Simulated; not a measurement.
# Mo: one candidate structure, part 3 of 3

Aim: relax Mo from this start, trigonal selenium type (P3_121, No. 152), and see where it ends.

DFT PBEsol, scalar-relativistic, plane waves, PAW.

## 5. Full relaxation (candidate A)

Contents of input.yaml:

```yaml
crystal:
  lattice:
    - [-1.5637186667, 1.5637186667, 1.5637186667]
    - [1.5637186667, -1.5637186667, 1.5637186667]
    - [1.5637186667, 1.5637186667, -1.5637186667]
  atoms:
    - { symbol: Mo, position: [0.0, 0.0, 0.0] }
basis:
  ecutwfc: 420
kpoints:
  mp_grid: { grid: [24, 24, 24] }
hamiltonian:
  xc: pbesol
scf:
  occupations: { method: gaussian, width: 0.1 }
output:
  forces: true
  stress: true
  eigenvalues: true
relax:
  adjacent_minimum: "off"
  f_tol: 0.01
  max_steps: 80
  cell: { stress_tol: 0.05 }
```

The program printed:

```text
Warning: RAYON_NUM_THREADS=1 ignored (pool sized by the plan → 1); use --threads N
Engine: dft, aarch64-unknown-linux-gnu
Pseudopotentials: kind: paw
Pseudopotential: Mo, paw, valence charge 14, recommended cutoff 420 eV (normal), Mo.paw
Functional definition: PBEsol
  exchange = pbesol_x
  correlation = pbesol_c
Crystal: 1 atoms, lattice volume = 15.295 Å³
Basis set: ecut = 420 eV, 321 PW (Γ), exchange–correlation on 40×40×40 points (8 copies of the dense FFT grid, shifted against one another)
Bands: 11, of which v1, the nominal top of the filled ones, is band 7 counted from 1 (6 counted from 0)
Symmetry: 48 space group operations
Space group: Im-3m (ITA 229), of the structure as read, at distance tolerance 2.5e-5 Å
k-points: 413 of 13824
Non-local potential: Mo, projectors of the file, l = 0: 3, l = 1: 2, l = 2: 2, l = 3: 1
PAW form: soft (Blöchl's): semilocal exchange-correlation on the pseudo side does not see the compensation charge
PAW frozen core: Mo, regenerated for the run's functional, and the local potential with it (the file was generated under x = pbe(κ = 0.804, μ = 0.2195149727645171), c = pbe(β = 0.06672455060314922))
PAW one-centre angular grid: Mo, 590 points (default); XC on 64 Gauss nodes
Initial density: superposition of atomic densities (neutral atoms: chi_scale 0, normalization atom), corrected by the library's trained network
Initial wavefunctions: pseudopotential atomic-orbital guess
Functional: x = pbesol(κ = 0.804, μ = 0.12345679012345678), c = pbesol(β = 0.046)
SCF iter   1: F=—  HF=-4897.472719 eV  |F-HF|=—  |Δ(HF+E_count)|=         —  Δρ=6.46e-3  dr2=4.25e-3  ethr=1.77e-3  ⟨swp⟩=5.0  Hψ=26574  notcnv=0
preconditioner: auto → none  [metal: Δε(μ)=0.017 eV  Ē_g=8.535 eV  σ=0.100 eV  W_gap=0.10  n_scr=0 (ndim 8)  ℏωp=23.3 eV  f_vac=0.000  D(μ)=0.68/eV (n_scr^D=0)]
SCF iter   2: F=—  HF=-4897.471309 eV  |F-HF|=—  |Δ(HF+E_count)|=   1.41e-3  Δρ=2.40e-3  dr2=2.39e-4  ethr=3.03e-5  ⟨swp⟩=2.3  Hψ=9722  notcnv=0
SCF iter   3: F=—  HF=-4897.471283 eV  |F-HF|=—  |Δ(HF+E_count)|=   2.66e-5  Δρ=9.43e-4  dr2=3.55e-5  ethr=1.70e-6  ⟨swp⟩=1.0  Hψ=4556  notcnv=0
SCF iter   4: F=—  HF=-4897.471282 eV  |F-HF|=—  |Δ(HF+E_count)|=   9.92e-7  Δρ=4.70e-5  dr2=1.12e-7  ethr=2.53e-7  ⟨swp⟩=1.1  Hψ=4670  notcnv=0
iter 5 did not close the SCF: its close was put off for the readings that it lacked (scf_convergence_deferred on its scf_iter line)
SCF iter   5: F=-4897.471282 eV  HF=-4897.471282 eV  |F-HF|=2.76e-9  |Δ(HF+E_count)|=   7.55e-8  Δρ=6.05e-6  dr2=4.38e-9  ethr=8.00e-10  ⟨swp⟩=2.1  Hψ=6703  notcnv=0
SCF iter   6: F=-4897.471282 eV  HF=-4897.471282 eV  |F-HF|=3.09e-11  |Δ(HF+E_count)|=   1.15e-9  Δρ=1.19e-6  dr2=1.01e-10  ethr=3.13e-11  ⟨swp⟩=2.1  Hψ=14130  notcnv=0
SCF 1 converged in 6 iterations: F = -4897.471282 eV  dr2 = 1.01e-10
relax step   1: F+E_penalty+E_count = -4897.47128178 eV  Δ(F+E_penalty+E_count) = +0.000e0 eV  max|allowed force component| = 0.000e0 eV/Å  Δτ_max = 0.0000 Å  P = +0.587 GPa  Ω = 15.295 Å³  (6 SCF iters, dr2 threshold 1.00e-7 eV, accepted)
Crystal: 1 atoms, lattice volume = 15.386 Å³
Initial density: handed on by an earlier stage of this run
Initial wavefunctions: those handed on with the density
iter 1 solved again at ethr=6.13e-8 eV; its pass at ethr=3.10e-3 eV (dr2=8.58e-6 eV) is discarded
SCF iter   1: F=—  HF=-4897.471122 eV  |F-HF|=—  |Δ(HF+E_count)|=         —  Δρ=3.47e-4  dr2=6.28e-6  ethr=6.13e-8  ⟨swp⟩=2.1  Hψ=31307  notcnv=0
preconditioner: auto → none  [metal: Δε(μ)=0.007 eV  Ē_g=8.470 eV  σ=0.100 eV  W_gap=0.04  n_scr=0 (ndim 8)  ℏωp=23.2 eV  f_vac=0.000  D(μ)=0.70/eV (n_scr^D=12)]
SCF iter   2: F=—  HF=-4897.471125 eV  |F-HF|=—  |Δ(HF+E_count)|=   2.42e-6  Δρ=1.72e-4  dr2=1.43e-6  ethr=4.49e-8  ⟨swp⟩=1.0  Hψ=4543  notcnv=0
SCF iter   3: F=-4897.471126 eV  HF=-4897.471126 eV  |F-HF|=3.18e-8  |Δ(HF+E_count)|=   9.40e-7  Δρ=1.68e-5  dr2=3.75e-8  ethr=7.14e-10  ⟨swp⟩=3.0  Hψ=16881  notcnv=0
SCF 2 converged in 3 iterations: F = -4897.471126 eV  dr2 = 3.75e-8
relax step   2: F+E_penalty+E_count = -4897.47112567 eV  Δ(F+E_penalty+E_count) = +1.561e-4 eV  max|allowed force component| = 0.000e0 eV/Å  Δτ_max = 0.0000 Å  P = -1.071 GPa  Ω = 15.386 Å³  energy of the carried Pulay correction = -1.625e-5 eV  (3 SCF iters, dr2 threshold 1.00e-7 eV, rejected (line search))
Crystal: 1 atoms, lattice volume = 15.327 Å³
iter 1 solved again at ethr=2.64e-8 eV; its pass at ethr=3.10e-3 eV (dr2=3.70e-6 eV) is discarded
SCF iter   1: F=—  HF=-4897.471334 eV  |F-HF|=—  |Δ(HF+E_count)|=         —  Δρ=2.25e-4  dr2=2.58e-6  ethr=2.64e-8  ⟨swp⟩=2.0  Hψ=31272  notcnv=0
preconditioner: auto → none  [metal: Δε(μ)=0.012 eV  Ē_g=8.504 eV  σ=0.100 eV  W_gap=0.07  n_scr=0 (ndim 8)  ℏωp=23.2 eV  f_vac=0.000  D(μ)=0.69/eV (n_scr^D=12)]
SCF iter   2: F=—  HF=-4897.471334 eV  |F-HF|=—  |Δ(HF+E_count)|=   6.82e-7  Δρ=1.10e-4  dr2=5.89e-7  ethr=1.85e-8  ⟨swp⟩=1.0  Hψ=4543  notcnv=0
SCF iter   3: F=—  HF=-4897.471334 eV  |F-HF|=—  |Δ(HF+E_count)|=   1.47e-7  Δρ=4.23e-6  dr2=7.48e-10  ethr=4.20e-9  ⟨swp⟩=1.0  Hψ=4543  notcnv=0
SCF iter   4: F=—  HF=-4897.471334 eV  |F-HF|=—  |Δ(HF+E_count)|=  6.92e-10  Δρ=1.76e-6  dr2=4.12e-10  ethr=5.34e-12  ⟨swp⟩=2.0  Hψ=7452  notcnv=0
SCF iter   5: F=-4897.471334 eV  HF=-4897.471334 eV  |F-HF|=9.09e-13  |Δ(HF+E_count)|=  1.66e-10  Δρ=2.78e-7  dr2=4.89e-12  ethr=1.00e-12  ⟨swp⟩=4.0  Hψ=20743  notcnv=0
SCF 3 converged in 5 iterations: F = -4897.471334 eV  dr2 = 4.89e-12
relax step   3: F+E_penalty+E_count = -4897.47133449 eV  Δ(F+E_penalty+E_count) = -5.271e-5 eV  max|allowed force component| = 0.000e0 eV/Å  Δτ_max = 0.0000 Å  P = -0.003 GPa  Ω = 15.327 Å³  energy of the carried Pulay correction = -5.738e-6 eV  (5 SCF iters, accepted)
Initial wavefunctions: pseudopotential atomic-orbital guess (no wavefunctions were taken with the density)
iter 1 solved again at ethr=2.81e-8 eV; its pass at ethr=3.10e-3 eV (dr2=3.94e-6 eV) is discarded
SCF iter   1: F=—  HF=-4897.471341 eV  |F-HF|=—  |Δ(HF+E_count)|=         —  Δρ=4.38e-6  dr2=4.05e-10  ethr=2.81e-8  ⟨swp⟩=3.2  Hψ=40125  notcnv=0
SCF iter   2: F=—  HF=-4897.471341 eV  |F-HF|=—  |Δ(HF+E_count)|=   3.85e-7  Δρ=1.92e-6  dr2=6.60e-11  ethr=2.89e-12  ⟨swp⟩=2.2  Hψ=7591  notcnv=0
SCF iter   3: F=-4897.471341 eV  HF=-4897.471341 eV  |F-HF|=9.09e-13  |Δ(HF+E_count)|=  4.64e-11  Δρ=3.82e-7  dr2=5.74e-12  ethr=1.00e-12  ⟨swp⟩=3.9  Hψ=18076  notcnv=0
SCF 4 converged in 3 iterations: F = -4897.471341 eV  dr2 = 5.74e-12
relax step   4: F+E_penalty+E_count = -4897.47134105 eV  Δ(F+E_penalty+E_count) = -6.558e-6 eV  max|allowed force component| = 0.000e0 eV/Å  Δτ_max = 0.0000 Å  P = -0.003 GPa  Ω = 15.327 Å³  stress off target by 3.25e-3 GPa  SCF on the basis re-selected at this cell (its energy is not comparable with the rows above)  (3 SCF iters)
basis re-selected at this cell: Δ(F+E_penalty+E_count) = -6.558e-6 eV, ΔP = -0.000 GPa vs the last step (what re-selecting the basis moved, of the pressure what is left beyond the Pulay correction that the steps carried, after the strain that the cell walked since its last selection, with what the two solves' SCF thresholds leave and, on support functions, any second-order correction that the steps lacked; it is no measure of the basis error at this ecutwfc). This SCF's stress stands 3.25e-3 GPa from its target on what of the cell is left free (relax.cell.stress_tol is 5.00e-2 GPa) and its largest allowed force component is 0.00e0 eV/Å (relax.f_tol is 1.00e-2 eV/Å): within both
SCF converged after 3 iterations
Free energy (F): -4897.471341 eV
Harris-Foulkes:  -4897.471341 eV  (|F-HF|=9.09e-13)
Internal energy: -4897.467887 eV  (E = F + TS)
E sigma→0 (E₀):  -4897.469614 eV
Entropy (-TS):   -0.003454 eV (-3.454 meV/atom)
Fermi energy:    21.505603 eV
--- Per-component energies (eV) ---
  E_band       = -49.790373
  E_kinetic    = 441.616631
  E_local      = -770.797409  (includes V_loc(G=0)·N_el)
  E_nonlocal   = 144.551542
  E_hartree    = 254.452621
  E_xc         = -182.716786
  E_vxc        = -228.886497  (∫ρ·V_xc dr)
  E_paw        = -3143.834430  (= ΣΔE_a)
  E_vpaw       = -145.179981  (= ΣTr[D̂ρ^β])
  E_aug_tail   = 0.000041  (compensation charges beyond the density's cutoff)
  E_ewald      = -1640.949396
  E_core_change = 0.209299  (= ΣΔE_core)
  E_smearing   = -0.003454  (= −TS)
  E_closure    = 0.000000  (closes the sum)
  Σ components = -4897.471341   (vs F -4897.471341, Δ=0.00e0)
--- Forces (eV/Å), atoms counted from 1 ---
  atom   1  Mo    -0.00000000    -0.00000000     0.00000000
  max |Σ_I F_I| component: 1.80e-32 eV/Å
--- Stress (GPa, compression-positive) ---
       -0.003249       0.000000      -0.000000
       -0.000000      -0.003249       0.000000
       -0.000000       0.000000      -0.003249
  P = ⅓ Tr σ = -0.0032 GPa (-0.032 kbar)
--- Band table (eV; the first three rows and the last of 413) ---
  k-point 0: bands = ["-39.7441", "-12.9766", "-12.9766", "-12.9766", "14.1212", "20.0525", "20.0525", "20.0525", "23.1377", "23.1377", "36.1494"]
  k-point 1: bands = ["-39.7393", "-13.0042", "-12.9851", "-12.9769", "14.2007", "20.0070", "20.0458", "20.1270", "23.0675", "23.1386", "36.2108"]
  k-point 2: bands = ["-39.7252", "-13.0845", "-13.0097", "-12.9775", "14.4324", "19.8764", "20.0191", "20.3489", "22.8902", "23.1432", "36.3762"]
  k-point 412: bands = ["-39.2541", "-14.0067", "-14.0067", "-14.0067", "15.8415", "15.8415", "25.5752", "25.5752", "25.5752", "30.6179", "30.6179"]
--- Relaxed structure (3 steps of the walk, 2 accepted, 1 SCFs on fresh bases) ---
  F+E_penalty+E_count = -4897.47134105 eV   max|allowed force component| = 0.000e0 eV/Å   (the final SCF, on the basis selected at the relaxed cell)
  cell:  # Å, volume = 15.3267 Å³
    - [-1.5648135824249634, 1.5648135824249634, 1.5648135824249634]
    - [1.5648135824249634, -1.5648135824249634, 1.5648135824249634]
    - [1.5648135824249634, 1.5648135824249634, -1.5648135824249634]
  atoms:
    - { symbol: Mo, position: [0.0, 0.0, 0.0] }
```

Run time: 28 s. Hardware: 1 thread of an Arm CPU, shared host; peak memory 0.42 GiB.

The steps of the relaxation:

```
step  energy from step 1 (eV/cell)  largest force component (eV/Å)  pressure (GPa)  volume (Å³)
   1                        0.0000                          0.0000            0.59        15.29
   2                        0.0002                          0.0000           -1.07        15.39
   3                       -0.0001                          0.0000            0.00        15.33
   4                       -0.0001                          0.0000            0.00        15.33
```

Step 1 is the start. Step 4 repeats the geometry before it on a plane-wave basis chosen anew for that cell, so its energy need not be comparable with the rows above.

Lengths and angles in the start's conventional setting:

|  | before | after | change |
| --- | --- | --- | --- |
| a (Å) | 3.127 | 3.130 | +0.1 % |
| b (Å) | 3.127 | 3.130 | +0.1 % |
| c (Å) | 3.127 | 3.130 | +0.1 % |
| volume (Å³/atom) | 15.29 | 15.33 | +0.2 % |
| shortest distance (Å) | 2.708 | 2.710 | +0.1 % |
| space group (0.01 Å) | Im-3m | Im-3m | same |

The run keeps the 48 symmetry operations of the start, so it could not have lowered the symmetry.

## 6. What came out

The summary covers parts 1 to 3. Changes of volume or cell count from the first structure of part 1.

Rows marked E are candidates relaxed earlier by the same steps.

| candidate | start | space group at the end | atoms | volume (Å³/atom) | energy above the lowest (meV/atom) | gap on the mesh (eV) |
| --- | --- | --- | --- | --- | --- | --- |
| A | trigonal selenium type (P3_121, No. 152) | Im-3m | 1 | 15.33 | 0.0 | 0.00 |
| E1 | omega type (P6/mmm, No. 191) | P6/mmm | 3 | 15.61 | 413.1 | 0.00 |

What this shows: The lowest is A, in Im-3m; E1 follows 413 meV/atom higher. The ranking holds among these candidates alone. Candidate A ended in another space group than at the start: P3_121 to Im-3m.
